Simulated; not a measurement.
# Hf3AlN: a trial structure relaxed

The task: take a trial cell of Hf3AlN to zero force and stress.

Program: an electronic-structure code. Level of theory: DFT PBE, scalar-relativistic, plane waves, PAW. These are calculated values, not measurements.

**1. Starting point**

The structure is trigonal, space group R-3m (No. 166). The conventional cell has a = 4.922 Å, b = 4.922 Å, c = 14.526 Å, α = 90.00°, β = 90.00°, γ = 120.00°. Hf (site symmetry 2/m) is surrounded by 2 N at 2.46 Å and 4 Hf at 2.46 Å and 2 Al at 2.81 Å. Around Al (site symmetry -3m) lie 6 Hf at 2.81 Å. Around N (site symmetry -3m) lie 6 Hf at 2.46 Å.

Coordinates:

```
Hf Al N
1.0
     2.46094    1.42083    4.84199
    -2.46094    1.42083    4.84199
     0.00000   -2.84165    4.84199
Hf Al N
3 1 1
Direct
  0.50000 0.50000 0.00000
  0.00000 0.50000 0.50000
  0.50000 0.00000 0.50000
  0.50000 0.50000 0.50000
  0.00000 0.00000 0.00000
```

A structure generator made this guess: random cell by space group and Wyckoff sites (R-3m, No. 166). The dimensions are guesses.

**2. A first look at the guess**

input.yaml reads:

```yaml
crystal:
  lattice:
    - [2.46094122, 1.42082508, 4.84198727]
    - [-2.46094122, 1.42082508, 4.84198727]
    - [0.0, -2.84165015, 4.84198727]
  atoms:
    - { symbol: Hf, position: [0.5, 0.5, 0.0] }
    - { symbol: Hf, position: [0.0, 0.5, 0.5] }
    - { symbol: Hf, position: [0.5, 0.0, 0.5] }
    - { symbol: Al, position: [0.5, 0.5, 0.5] }
    - { symbol: "N", position: [0.0, 0.0, 0.0] }
basis:
  ecutwfc: 420
kpoints:
  mp_grid: { grid: [6, 6, 6] }
hamiltonian:
  xc: pbe
scf:
  occupations: { method: gaussian, width: 0.1 }
  lower_state_search: "off"
output:
  forces: true
  stress: true
  eigenvalues: true
```

Started as:

```bash
$ dft run input.yaml --threads 1 --pin off --max-ram 2560MiB --backend cpu --events-out ev --progress --plain --runs-dir out
```

The program printed, shortened:

```text
Warning: RAYON_NUM_THREADS=1 ignored (pool sized by the plan → 1); use --threads N
[...]
Pseudopotentials: kind: paw
Pseudopotential: Hf, paw, valence charge 26, recommended cutoff 420 eV (normal), Hf.paw
Pseudopotential: Al, paw, valence charge 3, recommended cutoff 420 eV (normal), Al.paw
Pseudopotential: N, paw, valence charge 5, recommended cutoff 420 eV (normal), N.paw
Functional definition: PBE
[...]
Crystal: 5 atoms, lattice volume = 101.582 Å³
Basis set: ecut = 420 eV, 1991 PW (Γ), exchange–correlation on 80×80×80 points (8 copies of the dense FFT grid, shifted against one another)
Bands: 52, of which v1, the nominal top of the filled ones, is band 43 counted from 1 (42 counted from 0)
Symmetry: 12 space group operations
[...]
SCF converged after 8 iterations
Free energy (F): -48078.309425 eV
[...]
E sigma→0 (E₀):  -48078.291382 eV
Entropy (-TS):   -0.036087 eV (-7.217 meV/atom)
Fermi energy:    13.865499 eV
[...]
--- Forces (eV/Å), atoms counted from 1 ---
  atom   1  Hf    -0.00000000     0.00000000     0.00000000
  atom   2  Hf    -0.00000000     0.00000000    -0.00000000
  atom   3  Hf     0.00000000    -0.00000000    -0.00000000
  atom   4  Al    -0.00000000    -0.00000000    -0.00000000
  atom   5  N     -0.00000000     0.00000000    -0.00000000
[...]
--- Stress (GPa, compression-positive) ---
       26.997086       0.000000       0.000000
        0.000000      26.997086      -0.000000
        0.000000      -0.000000       7.984847
  P = ⅓ Tr σ = 20.6597 GPa (206.597 kbar)
--- Band table (eV; the first three rows and the last of 32) ---
[...]
```

Wall time 11 s (1 thread of Arm Neoverse V2, shared host); peak memory 0.44 GiB.

From the probe: pressure 20.7 GPa, largest force 0.00 eV/Å, gap on this mesh none (metal). A guess like this is first relaxed loosely on the coarse mesh.

(Part 1 of 3 ends here.)
